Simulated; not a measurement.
# Ta3W2: a closer look at a trial structure, part 4 of 4

The task, for Ta3W2: see whether it has a gap, which orbitals make up the states near it and how charge is shared, tighten the relaxation, test it by its phonons and get its elastic tensor.

DFT PBE, scalar-relativistic, plane waves, PAW.

## Step 5: Elastic constants, atoms relaxed

Contents of input.yaml:

```yaml
crystal:
  lattice:
    - [0.0, 2.3237222244, 11.4520616914]
    - [1.6256361907, 0.0, 11.4520616914]
    - [1.6256361907, 2.3237222244, 0.0]
  atoms:
    - { symbol: Ta, position: [0.0, 0.0, 0.0] }
    - { symbol: Ta, position: [0.1976449428, 0.1976449428, 0.8023550572] }
    - { symbol: Ta, position: [0.8023550572, 0.8023550572, 0.1976449428] }
    - { symbol: W, position: [0.5990012393, 0.5990012393, 0.4009987607] }
    - { symbol: W, position: [0.4009987607, 0.4009987607, 0.5990012393] }
basis:
  ecutwfc: 420
kpoints:
  mp_grid: { grid: [14, 14, 14] }
hamiltonian:
  xc: pbe
scf:
  occupations: { method: fermi_dirac, width: 0.15 }
output:
  forces: true
  stress: true
  eigenvalues: true
elastic:
  mode: relaxed_ion
  amplitude: 0.005
  stencil: two_point
```

Started as:

```sh
$ dft run input.yaml --threads 4 --pin off --max-ram 8192MiB --backend cpu --events-out ev --progress --plain --runs-dir out
```

Standard output:

```text
Warning: RAYON_NUM_THREADS=4 ignored (pool sized by the plan → 4); use --threads N
band count auto-derived: 44 (N_el = 67.0; filled up to band 34; 41 by the electrons, moments and atoms)
Engine: dft, x86_64-unknown-linux-gnu
Pseudopotentials: kind: paw
Pseudopotential: Ta, paw, valence charge 13, recommended cutoff 420 eV (normal), Ta.paw
Pseudopotential: W, paw, valence charge 14, recommended cutoff 420 eV (normal), W.paw
Functional definition: PBE
  parameter kappa = 0.804
  parameter beta = 0.06672455060314922
  exchange = pbe_x(kappa = kappa, mu = beta*pi^2/3)
  correlation = pbe_c(beta = beta)
Crystal: 5 atoms, lattice volume = 86.521 Å³
Basis set: ecut = 420 eV, 1689 PW (Γ), exchange–correlation on 160×160×40 points (8 copies of the dense FFT grid, shifted against one another)
Bands: 44, of which v1, the nominal top of the filled ones, is band 34 counted from 1 (33 counted from 0)
Symmetry: 8 space group operations
Space group: Fmmm (ITA 69), of the structure as read, at distance tolerance 4.4e-5 Å
k-points: 428 of 2744
Non-local potential: Ta, projectors of the file, l = 0: 3, l = 1: 2, l = 2: 2, l = 3: 1
Non-local potential: W, projectors of the file, l = 0: 3, l = 1: 2, l = 2: 2, l = 3: 1
PAW form: soft (Blöchl's): semilocal exchange-correlation on the pseudo side does not see the compensation charge
PAW one-centre angular grid: Ta, 590 points (default); XC on 64 Gauss nodes
PAW one-centre angular grid: W, 590 points (default); XC on 64 Gauss nodes
Initial density: superposition of atomic densities (neutral atoms: chi_scale 0, normalization atom), corrected by the library's trained network
Initial wavefunctions: pseudopotential atomic-orbital guess
Functional: x = pbe(κ = 0.804, μ = 0.2195149727645171), c = pbe(β = 0.06672455060314922)
SCF iter   1: F=—  HF=-50566.796823 eV  |F-HF|=—  |Δ(HF+E_count)|=         —  Δρ=4.49e-3  dr2=7.47e-2  ethr=1.77e-3  ⟨swp⟩=5.0  Hψ=71089  notcnv=0
preconditioner: auto → Kerker (q_TF=auto, 2.614 Å⁻¹)  [metal: Δε(μ)=0.004 eV  Ē_g=5.342 eV  σ=0.150 eV  W_gap=0.01  n_scr=24 (ndim 8)  ℏωp=20.7 eV  f_vac=0.000  D(μ)=4.36/eV (n_scr^D=44)]
SCF iter   2: F=—  HF=-50566.792038 eV  |F-HF|=—  |Δ(HF+E_count)|=   4.78e-3  Δρ=2.52e-3  dr2=2.41e-2  ethr=1.12e-4  ⟨swp⟩=1.0  Hψ=22256  notcnv=0
SCF iter   3: F=—  HF=-50566.789781 eV  |F-HF|=—  |Δ(HF+E_count)|=   2.26e-3  Δρ=2.90e-4  dr2=8.75e-5  ethr=3.59e-5  ⟨swp⟩=1.4  Hψ=19093  notcnv=0
SCF iter   4: F=—  HF=-50566.789743 eV  |F-HF|=—  |Δ(HF+E_count)|=   3.82e-5  Δρ=5.85e-5  dr2=4.53e-6  ethr=1.31e-7  ⟨swp⟩=2.0  Hψ=24896  notcnv=0
SCF iter   5: F=—  HF=-50566.789793 eV  |F-HF|=—  |Δ(HF+E_count)|=   5.01e-5  Δρ=1.24e-5  dr2=1.51e-7  ethr=6.76e-9  ⟨swp⟩=2.1  Hψ=24947  notcnv=0
SCF iter   6: F=—  HF=-50566.789793 eV  |F-HF|=—  |Δ(HF+E_count)|=   2.19e-8  Δρ=2.58e-6  dr2=3.70e-9  ethr=2.25e-10  ⟨swp⟩=2.1  Hψ=25171  notcnv=0
SCF iter   7: F=—  HF=-50566.789793 eV  |F-HF|=—  |Δ(HF+E_count)|=  2.26e-10  Δρ=3.87e-7  dr2=1.28e-10  ethr=5.52e-12  ⟨swp⟩=2.4  Hψ=29793  notcnv=0
SCF iter   8: F=—  HF=-50566.789793 eV  |F-HF|=—  |Δ(HF+E_count)|=  7.28e-12  Δρ=5.51e-8  dr2=1.84e-12  ethr=1.91e-13 (applied; sched 1.00e-12)  ⟨swp⟩=2.3  Hψ=29253  notcnv=0
SCF iter   9: F=-50566.789793 eV  HF=-50566.789793 eV  |F-HF|=7.28e-12  |Δ(HF+E_count)|=  7.28e-12  Δρ=8.30e-9  dr2=5.67e-14  ethr=1.00e-12  ⟨swp⟩=5.4  Hψ=64263  notcnv=0
the search or the solves at the SCF's close seem to have found levels that the self-consistency loop had missed (the run counts 3). By its estimate they hold under 1e-12 electrons; where the run keeps them, the occupations were computed again with them
SCF 1 converged in 9 iterations: F = -50566.789793 eV  dr2 = 5.67e-14
relax step   1: F+E_penalty+E_count = -50566.78979309 eV  Δ(F+E_penalty+E_count) = +0.000e0 eV  max|allowed force component| = 8.323e-5 eV/Å  Δτ_max = 0.0000 Å  (9 SCF iters, accepted)
Initial density: handed on by an earlier stage of this run
Initial wavefunctions: pseudopotential atomic-orbital guess (no wavefunctions were taken with the density)
iter 1 solved again at ethr=4.54e-7 eV; its pass at ethr=3.10e-3 eV (dr2=3.05e-4 eV) is discarded
SCF iter   1: F=—  HF=-50566.789768 eV  |F-HF|=—  |Δ(HF+E_count)|=         —  Δρ=1.38e-4  dr2=3.44e-4  ethr=4.54e-7  ⟨swp⟩=2.7  Hψ=108283  notcnv=0
preconditioner: auto → Kerker (q_TF=auto, 2.614 Å⁻¹)  [metal: Δε(μ)=0.006 eV  Ē_g=5.350 eV  σ=0.150 eV  W_gap=0.01  n_scr=24 (ndim 8)  ℏωp=20.7 eV  f_vac=0.000  D(μ)=4.36/eV (n_scr^D=44)]
SCF iter   2: F=—  HF=-50566.789761 eV  |F-HF|=—  |Δ(HF+E_count)|=   7.47e-6  Δρ=7.60e-5  dr2=1.12e-4  ethr=4.54e-7  ⟨swp⟩=1.0  Hψ=18832  notcnv=0
SCF iter   3: F=—  HF=-50566.789752 eV  |F-HF|=—  |Δ(HF+E_count)|=   8.59e-6  Δρ=1.04e-5  dr2=1.41e-7  ethr=1.67e-7  ⟨swp⟩=1.0  Hψ=18832  notcnv=0
SCF iter   4: F=—  HF=-50566.789793 eV  |F-HF|=—  |Δ(HF+E_count)|=   4.12e-5  Δρ=1.81e-6  dr2=4.05e-9  ethr=2.10e-10  ⟨swp⟩=2.0  Hψ=25362  notcnv=0
SCF iter   5: F=—  HF=-50566.789793 eV  |F-HF|=—  |Δ(HF+E_count)|=  4.95e-10  Δρ=3.62e-7  dr2=1.30e-10  ethr=6.04e-12  ⟨swp⟩=2.1  Hψ=25534  notcnv=0
SCF iter   6: F=—  HF=-50566.789793 eV  |F-HF|=—  |Δ(HF+E_count)|=    0.00e0  Δρ=7.46e-8  dr2=3.47e-12  ethr=1.94e-13 (applied; sched 1.00e-12)  ⟨swp⟩=2.1  Hψ=26687  notcnv=0
SCF iter   7: F=—  HF=-50566.789793 eV  |F-HF|=—  |Δ(HF+E_count)|=  2.18e-11  Δρ=1.33e-8  dr2=2.61e-13  ethr=1.00e-12  ⟨swp⟩=5.0  Hψ=67282  notcnv=0
SCF iter   8: F=-50566.789793 eV  HF=-50566.789793 eV  |F-HF|=7.28e-12  |Δ(HF+E_count)|=  7.28e-12  Δρ=2.10e-9  dr2=3.24e-15  ethr=1.00e-12  ⟨swp⟩=3.9  Hψ=51185  notcnv=0
SCF 2 converged in 8 iterations: F = -50566.789793 eV  dr2 = 3.24e-15
relax step   2: F+E_penalty+E_count = -50566.78979309 eV  Δ(F+E_penalty+E_count) = +2.809e-9 eV  max|allowed force component| = 2.152e-4 eV/Å  Δτ_max = 0.0000 Å  (8 SCF iters, rejected (line search))
Initial wavefunctions: those handed on with the density
iter 1 solved again at ethr=1.23e-10 eV; its pass at ethr=3.10e-3 eV (dr2=8.22e-8 eV) is discarded
SCF iter   1: F=—  HF=-50566.789809 eV  |F-HF|=—  |Δ(HF+E_count)|=         —  Δρ=3.05e-6  dr2=9.08e-8  ethr=1.23e-10  ⟨swp⟩=2.1  Hψ=71041  notcnv=0
preconditioner: auto → Kerker (q_TF=auto, 2.614 Å⁻¹)  [metal: Δε(μ)=0.008 eV  Ē_g=5.350 eV  σ=0.150 eV  W_gap=0.01  n_scr=24 (ndim 8)  ℏωp=20.7 eV  f_vac=0.000  D(μ)=4.36/eV (n_scr^D=44)]
SCF iter   2: F=—  HF=-50566.789793 eV  |F-HF|=—  |Δ(HF+E_count)|=   1.61e-5  Δρ=1.69e-6  dr2=3.05e-8  ethr=1.23e-10  ⟨swp⟩=1.0  Hψ=18778  notcnv=0
SCF iter   3: F=—  HF=-50566.789793 eV  |F-HF|=—  |Δ(HF+E_count)|=   1.94e-9  Δρ=3.01e-7  dr2=1.32e-10  ethr=4.55e-11  ⟨swp⟩=1.0  Hψ=18781  notcnv=0
SCF iter   4: F=—  HF=-50566.789793 eV  |F-HF|=—  |Δ(HF+E_count)|=  2.91e-11  Δρ=1.09e-7  dr2=1.87e-11  ethr=1.98e-13 (applied; sched 1.00e-12)  ⟨swp⟩=2.0  Hψ=24974  notcnv=0
SCF iter   5: F=—  HF=-50566.789793 eV  |F-HF|=—  |Δ(HF+E_count)|=  7.28e-12  Δρ=1.43e-8  dr2=5.00e-13  ethr=2.80e-14 (applied; sched 1.00e-12)  ⟨swp⟩=2.0  Hψ=24554  notcnv=0
iter 6 did not close the SCF: its close was put off for the readings that it lacked (scf_convergence_deferred on its scf_iter line)
SCF iter   6: F=-50566.789793 eV  HF=-50566.789793 eV  |F-HF|=1.46e-11  |Δ(HF+E_count)|=  2.18e-11  Δρ=3.42e-9  dr2=9.32e-15  ethr=7.47e-16 (applied; sched 1.00e-12)  ⟨swp⟩=1.8  Hψ=22492  notcnv=0
iter 7 did not close the SCF: its close was put off for the readings that it lacked (scf_convergence_deferred on its scf_iter line)
SCF iter   7: F=-50566.789793 eV  HF=-50566.789793 eV  |F-HF|=0.00e0  |Δ(HF+E_count)|=    0.00e0  Δρ=6.64e-10  dr2=2.78e-16  ethr=1.49e-16 (applied; sched 1.00e-12)  ⟨swp⟩=1.0  Hψ=18796  notcnv=0  defer=4
iter 8 did not close the SCF: its close was put off for the readings that it lacked (scf_convergence_deferred on its scf_iter line)
SCF iter   8: F=-50566.789793 eV  HF=-50566.789793 eV  |F-HF|=1.46e-11  |Δ(HF+E_count)|=  1.46e-11  Δρ=1.09e-10  dr2=9.13e-18  ethr=1.49e-16 (applied; sched 1.00e-12)  ⟨swp⟩=1.0  Hψ=18778  notcnv=0  defer=4
iter 9 did not close the SCF: its close was put off for the readings that it lacked (scf_convergence_deferred on its scf_iter line)
SCF iter   9: F=-50566.789793 eV  HF=-50566.789793 eV  |F-HF|=0.00e0  |Δ(HF+E_count)|=  1.46e-11  Δρ=3.40e-11  dr2=2.33e-18  ethr=1.49e-16 (applied; sched 1.00e-12)  ⟨swp⟩=1.0  Hψ=18778  notcnv=0  defer=4
SCF iter  10: F=-50566.789793 eV  HF=-50566.789793 eV  |F-HF|=2.18e-11  |Δ(HF+E_count)|=  7.28e-12  Δρ=5.82e-12  dr2=7.10e-20  ethr=1.00e-12  ⟨swp⟩=1.0  Hψ=39364  notcnv=0
SCF 3 converged in 10 iterations: F = -50566.789793 eV  dr2 = 7.10e-20
relax step   3: F+E_penalty+E_count = -50566.78979309 eV  Δ(F+E_penalty+E_count) = -4.584e-10 eV  max|allowed force component| = 3.883e-6 eV/Å  Δτ_max = 0.0000 Å  (10 SCF iters, accepted)
[... from here on, the SCF cycles and remarks between the steps are left out ...]
relax step   1: F+E_penalty+E_count = -50566.78746784 eV  Δ(F+E_penalty+E_count) = +0.000e0 eV  max|allowed force component| = 7.814e-3 eV/Å  Δτ_max = 0.0000 Å  (9 SCF iters, accepted)
relax step   2: F+E_penalty+E_count = -50566.78747197 eV  Δ(F+E_penalty+E_count) = -4.129e-6 eV  max|allowed force component| = 3.630e-4 eV/Å  Δτ_max = 0.0006 Å  (8 SCF iters, accepted)
relax step   3: F+E_penalty+E_count = -50566.78747199 eV  Δ(F+E_penalty+E_count) = -1.823e-8 eV  max|allowed force component| = 1.336e-4 eV/Å  Δτ_max = 0.0000 Å  (10 SCF iters, accepted)
relax step   4: F+E_penalty+E_count = -50566.78747199 eV  Δ(F+E_penalty+E_count) = -1.397e-9 eV  max|allowed force component| = 1.574e-6 eV/Å  Δτ_max = 0.0000 Å  (9 SCF iters, accepted)
relax step   1: F+E_penalty+E_count = -50566.78752229 eV  Δ(F+E_penalty+E_count) = +0.000e0 eV  max|allowed force component| = 7.341e-3 eV/Å  Δτ_max = 0.0000 Å  (9 SCF iters, accepted)
relax step   2: F+E_penalty+E_count = -50566.78752616 eV  Δ(F+E_penalty+E_count) = -3.878e-6 eV  max|allowed force component| = 2.620e-4 eV/Å  Δτ_max = 0.0005 Å  (8 SCF iters, accepted)
relax step   3: F+E_penalty+E_count = -50566.78752617 eV  Δ(F+E_penalty+E_count) = -4.751e-9 eV  max|allowed force component| = 1.564e-6 eV/Å  Δτ_max = 0.0000 Å  (10 SCF iters, accepted)
relax step   1: F+E_penalty+E_count = -50566.78758535 eV  Δ(F+E_penalty+E_count) = +0.000e0 eV  max|allowed force component| = 1.954e-2 eV/Å  Δτ_max = 0.0000 Å  (9 SCF iters, accepted)
relax step   2: F+E_penalty+E_count = -50566.78761182 eV  Δ(F+E_penalty+E_count) = -2.646e-5 eV  max|allowed force component| = 1.139e-3 eV/Å  Δτ_max = 0.0015 Å  (8 SCF iters, accepted)
relax step   3: F+E_penalty+E_count = -50566.78761196 eV  Δ(F+E_penalty+E_count) = -1.462e-7 eV  max|allowed force component| = 3.845e-4 eV/Å  Δτ_max = 0.0001 Å  (10 SCF iters, accepted)
relax step   4: F+E_penalty+E_count = -50566.78761197 eV  Δ(F+E_penalty+E_count) = -1.131e-8 eV  max|allowed force component| = 3.224e-6 eV/Å  Δτ_max = 0.0000 Å  (10 SCF iters, accepted)
relax step   1: F+E_penalty+E_count = -50566.78762301 eV  Δ(F+E_penalty+E_count) = +0.000e0 eV  max|allowed force component| = 1.958e-2 eV/Å  Δτ_max = 0.0000 Å  (9 SCF iters, accepted)
relax step   2: F+E_penalty+E_count = -50566.78765055 eV  Δ(F+E_penalty+E_count) = -2.754e-5 eV  max|allowed force component| = 5.254e-4 eV/Å  Δτ_max = 0.0014 Å  (8 SCF iters, accepted)
relax step   3: F+E_penalty+E_count = -50566.78765057 eV  Δ(F+E_penalty+E_count) = -2.041e-8 eV  max|allowed force component| = 5.645e-6 eV/Å  Δτ_max = 0.0000 Å  (11 SCF iters, accepted)
relax step   1: F+E_penalty+E_count = -50566.78746914 eV  Δ(F+E_penalty+E_count) = +0.000e0 eV  max|allowed force component| = 1.060e-2 eV/Å  Δτ_max = 0.0000 Å  (9 SCF iters, accepted)
relax step   2: F+E_penalty+E_count = -50566.78748013 eV  Δ(F+E_penalty+E_count) = -1.099e-5 eV  max|allowed force component| = 2.306e-3 eV/Å  Δτ_max = 0.0010 Å  (8 SCF iters, accepted)
relax step   3: F+E_penalty+E_count = -50566.78748067 eV  Δ(F+E_penalty+E_count) = -5.426e-7 eV  max|allowed force component| = 1.470e-4 eV/Å  Δτ_max = 0.0002 Å  (10 SCF iters, accepted)
relax step   4: F+E_penalty+E_count = -50566.78748067 eV  Δ(F+E_penalty+E_count) = -1.884e-9 eV  max|allowed force component| = 3.506e-6 eV/Å  Δτ_max = 0.0000 Å  (10 SCF iters, accepted)
relax step   1: F+E_penalty+E_count = -50566.78753403 eV  Δ(F+E_penalty+E_count) = +0.000e0 eV  max|allowed force component| = 1.019e-2 eV/Å  Δτ_max = 0.0000 Å  (9 SCF iters, accepted)
relax step   2: F+E_penalty+E_count = -50566.78754510 eV  Δ(F+E_penalty+E_count) = -1.106e-5 eV  max|allowed force component| = 5.752e-4 eV/Å  Δτ_max = 0.0009 Å  (8 SCF iters, accepted)
relax step   3: F+E_penalty+E_count = -50566.78754514 eV  Δ(F+E_penalty+E_count) = -3.684e-8 eV  max|allowed force component| = 9.559e-7 eV/Å  Δτ_max = 0.0001 Å  (11 SCF iters, accepted)
relax step   1: F+E_penalty+E_count = -50566.78924172 eV  Δ(F+E_penalty+E_count) = +0.000e0 eV  max|allowed force component| = 9.890e-3 eV/Å  Δτ_max = 0.0000 Å  (9 SCF iters, accepted)
relax step   2: F+E_penalty+E_count = -50566.78893786 eV  Δ(F+E_penalty+E_count) = +3.039e-4 eV  max|allowed force component| = 4.240e-2 eV/Å  Δτ_max = 0.0104 Å  (8 SCF iters, rejected (line search))
relax step   3: F+E_penalty+E_count = -50566.78926210 eV  Δ(F+E_penalty+E_count) = -2.038e-5 eV  max|allowed force component| = 3.699e-4 eV/Å  Δτ_max = 0.0021 Å  (8 SCF iters, accepted)
relax step   4: F+E_penalty+E_count = -50566.78926212 eV  Δ(F+E_penalty+E_count) = -2.469e-8 eV  max|allowed force component| = 1.118e-4 eV/Å  Δτ_max = 0.0001 Å  (10 SCF iters, accepted)
relax step   5: F+E_penalty+E_count = -50566.78926212 eV  Δ(F+E_penalty+E_count) = -2.306e-9 eV  max|allowed force component| = 1.917e-6 eV/Å  Δτ_max = 0.0000 Å  (10 SCF iters, accepted)
relax step   1: F+E_penalty+E_count = -50566.78924172 eV  Δ(F+E_penalty+E_count) = +0.000e0 eV  max|allowed force component| = 9.890e-3 eV/Å  Δτ_max = 0.0000 Å  (9 SCF iters, accepted)
relax step   2: F+E_penalty+E_count = -50566.78926211 eV  Δ(F+E_penalty+E_count) = -2.039e-5 eV  max|allowed force component| = 4.105e-4 eV/Å  Δτ_max = 0.0021 Å  (7 SCF iters, accepted)
relax step   3: F+E_penalty+E_count = -50566.78926212 eV  Δ(F+E_penalty+E_count) = -1.227e-8 eV  max|allowed force component| = 7.000e-5 eV/Å  Δτ_max = 0.0000 Å  (10 SCF iters, accepted)
relax step   4: F+E_penalty+E_count = -50566.78926212 eV  Δ(F+E_penalty+E_count) = -8.731e-10 eV  max|allowed force component| = 1.085e-5 eV/Å  Δτ_max = 0.0000 Å  (10 SCF iters, accepted)
relax step   1: F+E_penalty+E_count = -50566.78925227 eV  Δ(F+E_penalty+E_count) = +0.000e0 eV  max|allowed force component| = 3.806e-3 eV/Å  Δτ_max = 0.0000 Å  (8 SCF iters, accepted)
relax step   2: F+E_penalty+E_count = -50566.78925458 eV  Δ(F+E_penalty+E_count) = -2.315e-6 eV  max|allowed force component| = 1.583e-3 eV/Å  Δτ_max = 0.0005 Å  (10 SCF iters, accepted)
relax step   3: F+E_penalty+E_count = -50566.78925484 eV  Δ(F+E_penalty+E_count) = -2.549e-7 eV  max|allowed force component| = 6.669e-5 eV/Å  Δτ_max = 0.0001 Å  (9 SCF iters, accepted)
relax step   4: F+E_penalty+E_count = -50566.78925484 eV  Δ(F+E_penalty+E_count) = -1.688e-9 eV  max|allowed force component| = 1.133e-5 eV/Å  Δτ_max = 0.0000 Å  (10 SCF iters, accepted)
relax step   1: F+E_penalty+E_count = -50566.78925227 eV  Δ(F+E_penalty+E_count) = +0.000e0 eV  max|allowed force component| = 3.806e-3 eV/Å  Δτ_max = 0.0000 Å  (8 SCF iters, accepted)
relax step   2: F+E_penalty+E_count = -50566.78925483 eV  Δ(F+E_penalty+E_count) = -2.567e-6 eV  max|allowed force component| = 1.563e-4 eV/Å  Δτ_max = 0.0005 Å  (10 SCF iters, accepted)
relax step   3: F+E_penalty+E_count = -50566.78925484 eV  Δ(F+E_penalty+E_count) = -4.991e-9 eV  max|allowed force component| = 9.191e-6 eV/Å  Δτ_max = 0.0000 Å  (10 SCF iters, accepted)
relax step   1: F+E_penalty+E_count = -50566.78935687 eV  Δ(F+E_penalty+E_count) = +0.000e0 eV  max|allowed force component| = 1.801e-4 eV/Å  Δτ_max = 0.0000 Å  (8 SCF iters, accepted)
iter 1 solved again at ethr=5.97e-11 eV; its pass at ethr=3.10e-3 eV (dr2=4.00e-8 eV) is discarded
SCF iter   1: F=—  HF=-50566.789373 eV  |F-HF|=—  |Δ(HF+E_count)|=         —  Δρ=3.39e-6  dr2=4.30e-8  ethr=5.97e-11  ⟨swp⟩=2.3  Hψ=131926  notcnv=0
preconditioner: auto → Kerker (q_TF=auto, 2.614 Å⁻¹)  [metal: Δε(μ)=0.002 eV  Ē_g=5.350 eV  σ=0.150 eV  W_gap=0.00  n_scr=24 (ndim 8)  ℏωp=20.7 eV  f_vac=0.000  D(μ)=4.36/eV (n_scr^D=44)]
SCF iter   2: F=—  HF=-50566.789357 eV  |F-HF|=—  |Δ(HF+E_count)|=   1.60e-5  Δρ=1.96e-6  dr2=1.56e-8  ethr=5.97e-11  ⟨swp⟩=1.6  Hψ=42489  notcnv=0
SCF iter   3: F=—  HF=-50566.789357 eV  |F-HF|=—  |Δ(HF+E_count)|=   1.85e-9  Δρ=3.15e-7  dr2=6.91e-11  ethr=2.32e-11  ⟨swp⟩=2.2  Hψ=38970  notcnv=0
SCF iter   4: F=—  HF=-50566.789357 eV  |F-HF|=—  |Δ(HF+E_count)|=  1.46e-11  Δρ=1.19e-7  dr2=1.14e-11  ethr=1.03e-13 (applied; sched 1.00e-12)  ⟨swp⟩=2.2  Hψ=46909  notcnv=0
SCF iter   5: F=—  HF=-50566.789357 eV  |F-HF|=—  |Δ(HF+E_count)|=    0.00e0  Δρ=1.61e-8  dr2=3.75e-13  ethr=1.70e-14 (applied; sched 1.00e-12)  ⟨swp⟩=2.0  Hψ=42676  notcnv=0  defer=1
iter 6 did not close the SCF: its close was put off for the readings that it lacked (scf_convergence_deferred on its scf_iter line)
SCF iter   6: F=-50566.789357 eV  HF=-50566.789357 eV  |F-HF|=1.46e-11  |Δ(HF+E_count)|=  7.28e-12  Δρ=3.39e-9  dr2=1.19e-14  ethr=5.59e-16 (applied; sched 1.00e-12)  ⟨swp⟩=2.0  Hψ=52441  notcnv=0  defer=5
iter 7 did not close the SCF: its close was put off for the readings that it lacked (scf_convergence_deferred on its scf_iter line)
SCF iter   7: F=-50566.789357 eV  HF=-50566.789357 eV  |F-HF|=1.46e-11  |Δ(HF+E_count)|=  1.46e-11  Δρ=5.92e-10  dr2=5.28e-16  ethr=1.49e-16 (applied; sched 1.00e-12)  ⟨swp⟩=1.0  Hψ=32663  notcnv=0  defer=19
iter 8 did not close the SCF: its close was put off for the readings that it lacked (scf_convergence_deferred on its scf_iter line)
SCF iter   8: F=-50566.789357 eV  HF=-50566.789357 eV  |F-HF|=0.00e0  |Δ(HF+E_count)|=    0.00e0  Δρ=1.79e-10  dr2=4.97e-17  ethr=1.49e-16 (applied; sched 1.00e-12)  ⟨swp⟩=1.0  Hψ=32661  notcnv=0  defer=19
iter 9 did not close the SCF: its close was put off for the readings that it lacked (scf_convergence_deferred on its scf_iter line)
SCF iter   9: F=-50566.789357 eV  HF=-50566.789357 eV  |F-HF|=7.28e-12  |Δ(HF+E_count)|=  7.28e-12  Δρ=4.56e-11  dr2=1.23e-18  ethr=1.49e-16 (applied; sched 1.00e-12)  ⟨swp⟩=1.0  Hψ=32661  notcnv=0  defer=19
SCF iter  10: F=-50566.789357 eV  HF=-50566.789357 eV  |F-HF|=0.00e0  |Δ(HF+E_count)|=  7.28e-12  Δρ=6.99e-12  dr2=6.02e-20  ethr=1.00e-12  ⟨swp⟩=1.0  Hψ=68393  notcnv=0
SCF 53 converged in 10 iterations: F = -50566.789357 eV  dr2 = 6.02e-20
relax step   2: F+E_penalty+E_count = -50566.78935687 eV  Δ(F+E_penalty+E_count) = -4.358e-9 eV  max|allowed force component| = 4.813e-5 eV/Å  Δτ_max = 0.0000 Å  (10 SCF iters, accepted)
```

Wall time 39 min (4 threads of AMD EPYC (Zen 3), shared host).

The run hit its time limit, so its numbers aren't used.

## Step 6: Outcome

What follows sums up all 4 parts.

```
                 quantity                         value
                      gap                  none (metal)
states at the Fermi level          4.37 per eV per cell
            Bader charges  Ta +0.21 to +0.42, W -0.42 e
```

What this shows: There is no gap at this level. Of the projected weight within 0.25 eV of the Fermi level, the largest part is Ta 5d (62 %) and W 5d (29 %). Bader charges reach 0.4 e, so charge transfer in this metal is moderate. Spin-orbit coupling is left out, which matters for the bands of Ta, W.
